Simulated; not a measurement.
# Ca5Ge24 interface cell: levels of theory, part 3 of 4

Aim: for Ca5Ge24 interface cell, compare levels of theory; the runs are relaxing the atoms and single point.

DFT PBE, scalar-relativistic, plane waves, PAW, and further levels as typed in the inputs.

## Step 5: Single point: PBE, mesh 6×6×1

It takes the final geometry of step 2.

Input file input.yaml:

```yaml
crystal:
  lattice:
    - [4.000810168, 0.0, 0.0]
    - [-2.000405084, 3.4648032412, 0.0]
    - [0.0, -4.6197376549, 48.7898728058]
  atoms:
    - { symbol: Ge, position: [0.0167383497, 0.0334766995, 0.0251075246] }
    - { symbol: Ge, position: [0.3612305829, 0.7224611659, 0.0418458744] }
    - { symbol: Ge, position: [0.3947072825, 0.7894145649, 0.0920609237] }
    - { symbol: Ge, position: [0.7391995156, 0.4783990312, 0.1087992734] }
    - { symbol: Ge, position: [0.7726762151, 0.5453524303, 0.1590143227] }
    - { symbol: Ge, position: [0.1171684483, 0.2343368967, 0.1757526725] }
    - { symbol: Ge, position: [0.1508345626, 0.3016691252, 0.2262795631] }
    - { symbol: Ge, position: [0.4979131209, 0.9958262419, 0.2469135693] }
    - { symbol: Ca, position: [0.1927152333, 0.3854304665, 0.2891022329] }
    - { symbol: Ge, position: [0.8876901892, 0.7753803784, 0.3315531861] }
    - { symbol: Ge, position: [0.2358002441, 0.4716004883, 0.3537296886] }
    - { symbol: Ca, position: [0.5959283892, 0.1918567784, 0.3939107417] }
    - { symbol: Ge, position: [0.2918424533, 0.5836849066, 0.4377494095] }
    - { symbol: Ge, position: [0.6399792044, 0.2799584088, 0.4599684168] }
    - { symbol: Ca, position: [1.0, 1.0, 0.5] }
    - { symbol: Ge, position: [0.9832616503, 0.9665233005, 0.9748924754] }
    - { symbol: Ge, position: [0.6387694171, 0.2775388341, 0.9581541256] }
    - { symbol: Ge, position: [0.6052927175, 0.2105854351, 0.9079390763] }
    - { symbol: Ge, position: [0.2608004844, 0.5216009688, 0.8912007266] }
    - { symbol: Ge, position: [0.2273237849, 0.4546475697, 0.8409856773] }
    - { symbol: Ge, position: [0.8828315517, 0.7656631033, 0.8242473275] }
    - { symbol: Ge, position: [0.8491654374, 0.6983308748, 0.7737204369] }
    - { symbol: Ge, position: [0.5020868791, 0.0041737581, 0.7530864307] }
    - { symbol: Ca, position: [0.8072847667, 0.6145695335, 0.7108977671] }
    - { symbol: Ge, position: [0.1123098108, 0.2246196216, 0.6684468139] }
    - { symbol: Ge, position: [0.7641997559, 0.5283995117, 0.6462703114] }
    - { symbol: Ca, position: [0.4040716108, 0.8081432216, 0.6060892583] }
    - { symbol: Ge, position: [0.7081575467, 0.4163150934, 0.5622505905] }
    - { symbol: Ge, position: [0.3600207956, 0.7200415912, 0.5400315832] }
scf:
  occupations: { method: gaussian, width: 0.05 }
output:
  forces: true
  stress: false
  eigenvalues: true
  write_density: true
  write_potential: true
  elf: true
  volumetric_format: npy
hamiltonian:
  xc: pbe
kpoints:
  mp_grid: { grid: [6, 6, 1] }
```

Run with:

```console
> dft run input.yaml --threads 16 --pin off --max-ram 45056MiB --backend cpu --events-out ev --progress --plain --runs-dir out
```

Standard output:

```text
[... 36 lines left out ...]
SCF 1 converged in 11 iterations: F = -112169.999174 eV  dr2 = 3.56e-8
SCF converged after 11 iterations
Free energy (F): -112169.999174 eV
Harris-Foulkes:  -112169.999174 eV  (|F-HF|=2.36e-8)
Internal energy: -112169.989547 eV  (E = F + TS)
E sigma→0 (E₀):  -112169.994361 eV
Entropy (-TS):   -0.009627 eV (-0.332 meV/atom)
Fermi energy:    8.762065 eV
--- Per-component energies (eV) ---
  E_band       = -4191.393495
  E_kinetic    = 4069.668622
  E_local      = -74252.791937  (includes V_loc(G=0)·N_el)
  E_nonlocal   = 10355.271731
  E_hartree    = 32935.059315
  E_xc         = -2504.147431
  E_vxc        = -2412.235864  (∫ρ·V_xc dr)
  E_paw        = -52761.802381  (= ΣΔE_a)
  E_vpaw       = -7821.419905  (= ΣTr[D̂ρ^β])
  E_aug_tail   = 0.007954  (compensation charges beyond the density's cutoff)
  E_ewald      = -30011.255420
  E_smearing   = -0.009627  (= −TS)
  E_closure    = 0.000000  (closes the sum)
  Σ components = -112169.999174   (vs F -112169.999174, Δ=0.00e0)
--- Forces (eV/Å), atoms counted from 1 ---
  atom   1  Ge     0.00000000     0.00061405     0.02520785
  atom   2  Ge     0.00000000    -0.00052511    -0.03673143
  atom   3  Ge     0.00000000    -0.00018979     0.03450062
  atom   4  Ge     0.00000000     0.00017250    -0.02584822
  atom   5  Ge     0.00000000     0.00069142     0.10160932
  atom   6  Ge     0.00000000    -0.00090227     0.09087682
  atom   7  Ge     0.00000000    -0.00002123     0.01477494
  atom   8  Ge     0.00000000    -0.00046391    -0.00010468
  atom   9  Ca     0.00000000     0.00000369    -0.01292396
  atom  10  Ge     0.00000000     0.00015394     0.02126015
  atom  11  Ge     0.00000000     0.00003589     0.00503851
  atom  12  Ca     0.00000000    -0.00015464    -0.02030691
  atom  13  Ge     0.00000000     0.00021443     0.04302745
  atom  14  Ge     0.00000000    -0.00095174    -0.06225167
  atom  15  Ca     0.00000000     0.00000000     0.00000000
  atom  16  Ge     0.00000000    -0.00061405    -0.02520785
  atom  17  Ge     0.00000000     0.00052511     0.03673143
  atom  18  Ge     0.00000000     0.00018979    -0.03450062
  atom  19  Ge     0.00000000    -0.00017250     0.02584822
  atom  20  Ge     0.00000000    -0.00069142    -0.10160932
  atom  21  Ge     0.00000000     0.00090227    -0.09087682
  atom  22  Ge     0.00000000     0.00002123    -0.01477494
  atom  23  Ge     0.00000000     0.00046391     0.00010468
  atom  24  Ca     0.00000000    -0.00000369     0.01292396
  atom  25  Ge     0.00000000    -0.00015394    -0.02126015
  atom  26  Ge     0.00000000    -0.00003589    -0.00503851
  atom  27  Ca     0.00000000     0.00015464     0.02030691
  atom  28  Ge     0.00000000    -0.00021443    -0.04302745
  atom  29  Ge     0.00000000     0.00095174     0.06225167
  max |Σ_I F_I| component: 4.16e-17 eV/Å
--- Band table (eV; the first three rows and the last of 13) ---
  k-point 0: bands = ["-32.8987", "-32.8987", "-32.6524", "-32.6443", "-32.6443", "-16.1720", "-16.1720", "-16.1719", "-16.1719", "-16.1659", "-16.1659", "-16.1629", "-16.1628", "-16.1577", "-16.1577", "-16.1487", "-16.1487", "-16.1485", "-16.1471", "-16.1420", "-16.1376", "-16.1324", "-16.1219", "-16.1219", "-16.1105", "-16.1104", "-16.1047", "-16.1047", "-16.0927", "-16.0926", "-16.0844", "-16.0844", "-16.0771", "-16.0771", "-16.0690", "-16.0690", "-15.9975", "-15.9975", "-15.9975", "-15.9975", "-15.9973", "-15.9973", "-15.9973", "-15.9973", "-15.9594", "-15.9593", "-15.9593", "-15.9593", "-15.9431", "-15.9431", "-15.9431", "-15.9431", "-15.9342", "-15.9342", "-15.9335", "-15.9335", "-15.9258", "-15.9258", "-15.9210", "-15.9186", "-15.9182", "-15.9182", "-15.9132", "-15.9084", "-15.9080", "-15.9080", "-15.9028", "-15.9022", "-15.9022", "-15.8948", "-15.8948", "-15.8909", "-15.8909", "-15.8898", "-15.8898", "-15.8789", "-15.8788", "-15.8715", "-15.8715", "-15.8668", "-15.8668", "-15.8642", "-15.8641", "-15.8632", "-15.8632", "-15.8631", "-15.8630", "-15.8581", "-15.8581", "-15.8014", "-15.8013", "-15.8013", "-15.8012", "-15.7546", "-15.7545", "-15.7532", "-15.7532", "-15.7532", "-15.7532", "-15.7481", "-15.7481", "-15.7179", "-15.7179", "-15.7179", "-15.7179", "-15.6586", "-15.6582", "-15.6474", "-15.6473", "-15.6473", "-15.6472", "-15.6130", "-15.6129", "-15.6110", "-15.6109", "-15.6001", "-15.6001", "-15.6001", "-15.6001", "-15.5687", "-15.5687", "-15.5601", "-15.5601", "-15.5600", "-15.5600", "-13.9363", "-13.9362", "-13.8924", "-13.8924", "-13.8924", "-13.8924", "-13.7577", "-13.7118", "-13.7118", "-13.6384", "-13.6384", "-13.6381", "-13.6381", "-13.6164", "-13.6160", "-4.0647", "-3.9067", "-3.6543", "-3.3419", "-3.0334", "-2.9717", "-2.9543", "-2.8292", "-2.6977", "-2.6329", "-2.3363", "-2.1133", "1.2181", "1.6676", "2.2031", "2.4198", "2.5244", "3.0465", "3.2287", "3.6161", "4.2384", "5.2412", "6.1331", "6.7778", "6.8817", "7.2886", "7.2887", "7.4008", "7.4008", "7.5768", "7.5769", "7.7453", "7.7653", "7.7654", "7.8478", "7.8480", "7.8793", "7.8794", "7.9217", "7.9537", "7.9539", "8.0662", "8.0664", "8.2176", "8.2179", "8.2814", "8.2816", "8.4633", "8.4634", "8.6002", "8.6002", "8.7605", "8.8531", "8.8654", "8.9517", "9.0274", "9.1459", "9.2024", "9.4102", "9.4592", "9.4636", "9.5915", "9.7024", "9.8582", "9.9651", "10.1566", "10.1568", "10.2565", "10.2567", "10.4007", "10.4019", "10.4020", "10.9491", "10.9492", "11.1564", "11.1664", "11.1666", "11.2203", "11.2204", "11.4265", "11.4265", "11.5348", "11.5349", "11.6546", "11.6546", "11.6827", "11.7065", "11.9551", "11.9551", "11.9714", "11.9715", "12.2261"]
  k-point 1: bands = ["-32.8969", "-32.8969", "-32.6505", "-32.6425", "-32.6425", "-16.1884", "-16.1861", "-16.1781", "-16.1773", "-16.1771", "-16.1707", "-16.1694", "-16.1675", "-16.1629", "-16.1622", "-16.1594", "-16.1549", "-16.1546", "-16.1464", "-16.1404", "-16.1297", "-16.1181", "-16.1108", "-16.1075", "-16.0988", "-16.0940", "-16.0934", "-16.0892", "-16.0819", "-16.0785", "-16.0721", "-16.0693", "-16.0623", "-16.0592", "-16.0505", "-16.0468", "-15.9986", "-15.9986", "-15.9978", "-15.9978", "-15.9946", "-15.9945", "-15.9915", "-15.9915", "-15.9755", "-15.9698", "-15.9613", "-15.9611", "-15.9604", "-15.9551", "-15.9518", "-15.9454", "-15.9451", "-15.9399", "-15.9399", "-15.9361", "-15.9350", "-15.9349", "-15.9335", "-15.9313", "-15.9296", "-15.9224", "-15.9209", "-15.9181", "-15.9131", "-15.9104", "-15.9035", "-15.9021", "-15.9021", "-15.9018", "-15.8960", "-15.8865", "-15.8836", "-15.8821", "-15.8770", "-15.8756", "-15.8722", "-15.8658", "-15.8653", "-15.8651", "-15.8642", "-15.8603", "-15.8572", "-15.8571", "-15.8567", "-15.8558", "-15.8508", "-15.8494", "-15.8431", "-15.7974", "-15.7974", "-15.7913", "-15.7912", "-15.7671", "-15.7671", "-15.7566", "-15.7566", "-15.7537", "-15.7536", "-15.7424", "-15.7424", "-15.7204", "-15.7204", "-15.7188", "-15.7188", "-15.6702", "-15.6699", "-15.6537", "-15.6535", "-15.6452", "-15.6449", "-15.6160", "-15.6147", "-15.6129", "-15.6104", "-15.6067", "-15.6067", "-15.6000", "-15.6000", "-15.5703", "-15.5702", "-15.5613", "-15.5613", "-15.5577", "-15.5577", "-13.9299", "-13.9298", "-13.9173", "-13.9173", "-13.8979", "-13.8979", "-13.7503", "-13.7052", "-13.7052", "-13.6631", "-13.6631", "-13.6440", "-13.6440", "-13.6428", "-13.6217", "-3.7650", "-3.6084", "-3.3577", "-3.0466", "-2.7276", "-2.6726", "-2.6421", "-2.5270", "-2.4041", "-2.3400", "-2.0361", "-1.8087", "1.2241", "1.6694", "2.2782", "2.4530", "2.6262", "2.9798", "3.1382", "3.3798", "3.8988", "4.6181", "5.2126", "5.3732", "5.5479", "5.6464", "5.7693", "5.8001", "5.8360", "5.9798", "6.1083", "6.2044", "6.5069", "6.6304", "6.6894", "6.8233", "6.9775", "7.0311", "7.2509", "7.2614", "7.3335", "7.3617", "7.4510", "7.4695", "7.5532", "7.5739", "7.7890", "7.9623", "7.9963", "8.0408", "8.1581", "8.6340", "8.8687", "9.3773", "9.4946", "9.7581", "9.8565", "9.9670", "10.0865", "10.2643", "10.2878", "10.3402", "10.3725", "10.4670", "10.5253", "10.5270", "10.5560", "10.6082", "10.6598", "10.6994", "10.7662", "10.8365", "10.9436", "11.1128", "11.1883", "11.2251", "11.4439", "11.5305", "11.5849", "11.5987", "11.7879", "11.9413", "11.9535", "12.0468", "12.0669", "12.1046", "12.1107", "12.2130", "12.2588", "12.2972", "12.3861", "12.4068"]
  k-point 2: bands = ["-32.8933", "-32.8933", "-32.6468", "-32.6389", "-32.6389", "-16.1986", "-16.1945", "-16.1840", "-16.1821", "-16.1817", "-16.1773", "-16.1759", "-16.1756", "-16.1743", "-16.1709", "-16.1646", "-16.1632", "-16.1614", "-16.1392", "-16.1340", "-16.1238", "-16.1081", "-16.0982", "-16.0930", "-16.0784", "-16.0743", "-16.0739", "-16.0689", "-16.0626", "-16.0543", "-16.0517", "-16.0406", "-16.0394", "-16.0371", "-16.0232", "-16.0200", "-16.0178", "-15.9991", "-15.9988", "-15.9988", "-15.9980", "-15.9964", "-15.9928", "-15.9841", "-15.9816", "-15.9783", "-15.9740", "-15.9740", "-15.9740", "-15.9710", "-15.9615", "-15.9575", "-15.9520", "-15.9474", "-15.9415", "-15.9413", "-15.9364", "-15.9360", "-15.9359", "-15.9335", "-15.9307", "-15.9296", "-15.9258", "-15.9253", "-15.9229", "-15.9203", "-15.9203", "-15.9125", "-15.9059", "-15.9059", "-15.9028", "-15.8910", "-15.8697", "-15.8680", "-15.8655", "-15.8653", "-15.8644", "-15.8632", "-15.8600", "-15.8580", "-15.8555", "-15.8523", "-15.8507", "-15.8489", "-15.8431", "-15.8422", "-15.8371", "-15.8362", "-15.8328", "-15.7931", "-15.7929", "-15.7814", "-15.7814", "-15.7719", "-15.7718", "-15.7637", "-15.7637", "-15.7586", "-15.7582", "-15.7431", "-15.7431", "-15.7256", "-15.7256", "-15.7205", "-15.7205", "-15.6834", "-15.6824", "-15.6676", "-15.6670", "-15.6452", "-15.6444", "-15.6256", "-15.6250", "-15.6158", "-15.6158", "-15.6129", "-15.6104", "-15.5996", "-15.5996", "-15.5761", "-15.5761", "-15.5637", "-15.5637", "-15.5540", "-15.5540", "-13.9674", "-13.9674", "-13.9161", "-13.9161", "-13.9090", "-13.9090", "-13.7356", "-13.7131", "-13.7131", "-13.6948", "-13.6917", "-13.6917", "-13.6551", "-13.6551", "-13.6330", "-2.9118", "-2.7632", "-2.5248", "-2.2266", "-1.8986", "-1.7967", "-1.7801", "-1.6540", "-1.5740", "-1.5323", "-1.2073", "-0.9593", "0.6843", "1.0617", "1.4997", "1.8972", "1.9118", "1.9271", "2.0769", "2.1640", "2.2614", "2.6046", "2.9161", "3.1537", "4.2882", "4.5068", "4.6213", "4.8006", "4.9390", "5.1908", "5.4507", "5.5993", "5.9233", "5.9998", "6.0667", "6.2244", "6.2892", "6.5405", "6.6066", "6.6216", "6.6471", "6.7473", "6.8284", "6.8470", "6.9458", "7.0824", "7.1520", "7.2489", "7.2988", "7.4651", "7.4726", "7.6471", "7.9178", "8.7560", "8.9349", "9.1566", "9.1756", "9.3874", "9.4470", "9.5594", "9.6874", "9.8023", "10.0313", "10.0465", "10.1770", "10.2455", "10.3085", "10.4597", "10.4911", "10.6690", "10.7670", "10.8599", "10.9929", "11.0167", "11.1742", "11.2509", "11.3990", "11.5254", "11.6446", "11.9250", "11.9467", "11.9624", "12.0346", "12.3322", "12.4283", "12.5249", "12.5843", "12.6176", "12.6564", "12.7039", "12.7296", "12.8290"]
  k-point 12: bands = ["-32.8914", "-32.8914", "-32.6450", "-32.6371", "-32.6371", "-16.1969", "-16.1942", "-16.1920", "-16.1917", "-16.1882", "-16.1879", "-16.1861", "-16.1846", "-16.1829", "-16.1793", "-16.1785", "-16.1627", "-16.1624", "-16.1135", "-16.1098", "-16.1069", "-16.0973", "-16.0810", "-16.0678", "-16.0670", "-16.0633", "-16.0576", "-16.0534", "-16.0507", "-16.0491", "-16.0438", "-16.0398", "-16.0355", "-16.0307", "-16.0192", "-16.0178", "-16.0137", "-16.0041", "-16.0029", "-16.0029", "-15.9976", "-15.9967", "-15.9916", "-15.9887", "-15.9833", "-15.9782", "-15.9750", "-15.9714", "-15.9680", "-15.9632", "-15.9607", "-15.9583", "-15.9570", "-15.9546", "-15.9546", "-15.9496", "-15.9484", "-15.9465", "-15.9439", "-15.9382", "-15.9334", "-15.9314", "-15.9305", "-15.9305", "-15.9292", "-15.9277", "-15.9246", "-15.9225", "-15.9169", "-15.9169", "-15.9125", "-15.9125", "-15.8695", "-15.8687", "-15.8668", "-15.8664", "-15.8543", "-15.8510", "-15.8486", "-15.8468", "-15.8452", "-15.8452", "-15.8409", "-15.8393", "-15.8384", "-15.8351", "-15.8318", "-15.8141", "-15.8134", "-15.7909", "-15.7909", "-15.7850", "-15.7849", "-15.7720", "-15.7717", "-15.7652", "-15.7651", "-15.7641", "-15.7639", "-15.7468", "-15.7468", "-15.7269", "-15.7269", "-15.7208", "-15.7208", "-15.6906", "-15.6902", "-15.6720", "-15.6711", "-15.6498", "-15.6479", "-15.6300", "-15.6293", "-15.6229", "-15.6229", "-15.6114", "-15.6103", "-15.5973", "-15.5973", "-15.5791", "-15.5791", "-15.5647", "-15.5647", "-15.5526", "-15.5526", "-13.9793", "-13.9792", "-13.9274", "-13.9274", "-13.9094", "-13.9094", "-13.7282", "-13.7247", "-13.7247", "-13.7065", "-13.6854", "-13.6854", "-13.6734", "-13.6734", "-13.6530", "-2.1499", "-2.0222", "-1.8180", "-1.5636", "-1.2764", "-1.0238", "-1.0113", "-0.9504", "-0.8687", "-0.8329", "-0.6239", "-0.2625", "0.1222", "0.5087", "0.8521", "1.0597", "1.0625", "1.1196", "1.1872", "1.2535", "1.3522", "1.5821", "1.7885", "1.9389", "4.5422", "4.7667", "4.8730", "4.9317", "4.9710", "5.0023", "5.0294", "5.0757", "5.1342", "5.1877", "5.2012", "5.3870", "5.4546", "5.5434", "5.5809", "5.6562", "5.7728", "5.8289", "5.9378", "6.0988", "6.2340", "6.5805", "6.7136", "6.8710", "6.9156", "7.1489", "7.2202", "7.2343", "7.5241", "9.2832", "9.2976", "9.5765", "9.6487", "9.9510", "10.1064", "10.2137", "10.2937", "10.3756", "10.4068", "10.5658", "10.7378", "10.7645", "10.8471", "10.9137", "11.0030", "11.1010", "11.2914", "11.3126", "11.3755", "11.4142", "11.4358", "11.5729", "11.6602", "11.7116", "11.7629", "11.9274", "12.0399", "12.1565", "12.3276", "12.4064", "12.4765", "12.6610", "12.6924", "12.7324", "12.7909", "12.8483", "13.0209", "13.0476"]
```

Run time: 16 s. Hardware: 16 threads of Intel Xeon Platinum 8375C at 2.90GHz (Ice Lake), shared host; peak memory 8 GiB.

Density in a lattice plane of the grid's cell (edges 4.00 and 49.01 Å, at 0.000 of the third edge), which holds Ge and Ca.

Values in e/Å³, 12 rows by 6 columns:
```
 0.03  0.06  0.26  0.54  0.26  0.06
 0.65  0.33  0.09  0.03  0.09  0.33
 0.13  0.20  1.22 37.11  1.22  0.20
 0.85  0.36  0.09  0.03  0.09  0.36
 0.03  0.04  0.08  0.12  0.07  0.04
 6.93  2.18  0.08  0.06  0.08  2.18
 0.03  0.04  0.07  0.12  0.08  0.04
 0.85  0.36  0.09  0.03  0.09  0.36
 0.13  0.20  1.22 37.11  1.22  0.20
 0.65  0.33  0.09  0.03  0.09  0.33
 0.03  0.06  0.26  0.54  0.26  0.06
 0.50  0.28  0.07  0.04  0.07  0.28
```
Columns run along the first of these edges and rows up along the second, over one cell in 6 and 12 even steps from the bottom left corner. Atoms in the plane (fractional): Ge at (0.02, 0.03), Ge at (0.50, 0.25), Ca at (0.00, 0.50), Ge at (0.98, 0.97), Ge at (0.50, 0.75).

ELF in the same plane.

Values, 12 rows by 6 columns:
```
0.03 0.17 0.40 0.39 0.40 0.17
0.50 0.51 0.23 0.06 0.23 0.51
0.26 0.49 0.31 0.02 0.31 0.49
0.38 0.41 0.23 0.06 0.23 0.41
0.09 0.07 0.08 0.09 0.08 0.07
0.75 0.83 0.05 0.16 0.05 0.83
0.09 0.07 0.08 0.09 0.08 0.07
0.38 0.41 0.23 0.06 0.23 0.41
0.26 0.49 0.31 0.02 0.31 0.49
0.50 0.51 0.23 0.06 0.23 0.51
0.03 0.17 0.40 0.39 0.40 0.17
0.77 0.66 0.17 0.03 0.17 0.66
```
Columns run along the first of these edges and rows up along the second, over one cell in 6 and 12 even steps from the bottom left corner. Atoms in the plane (fractional): Ge at (0.02, 0.03), Ge at (0.50, 0.25), Ca at (0.00, 0.50), Ge at (0.98, 0.97), Ge at (0.50, 0.75).

Both are smooth fields of the valence electrons: close to the nuclei they are not physical.

The highest ELF values outside the cores: 0.86 beside Ge, off the lines to its neighbours, 1.4 Å from Ge; 0.77 on the Ge–Ge line, 1.2 Å from Ge.

[end of part 3 of 4]
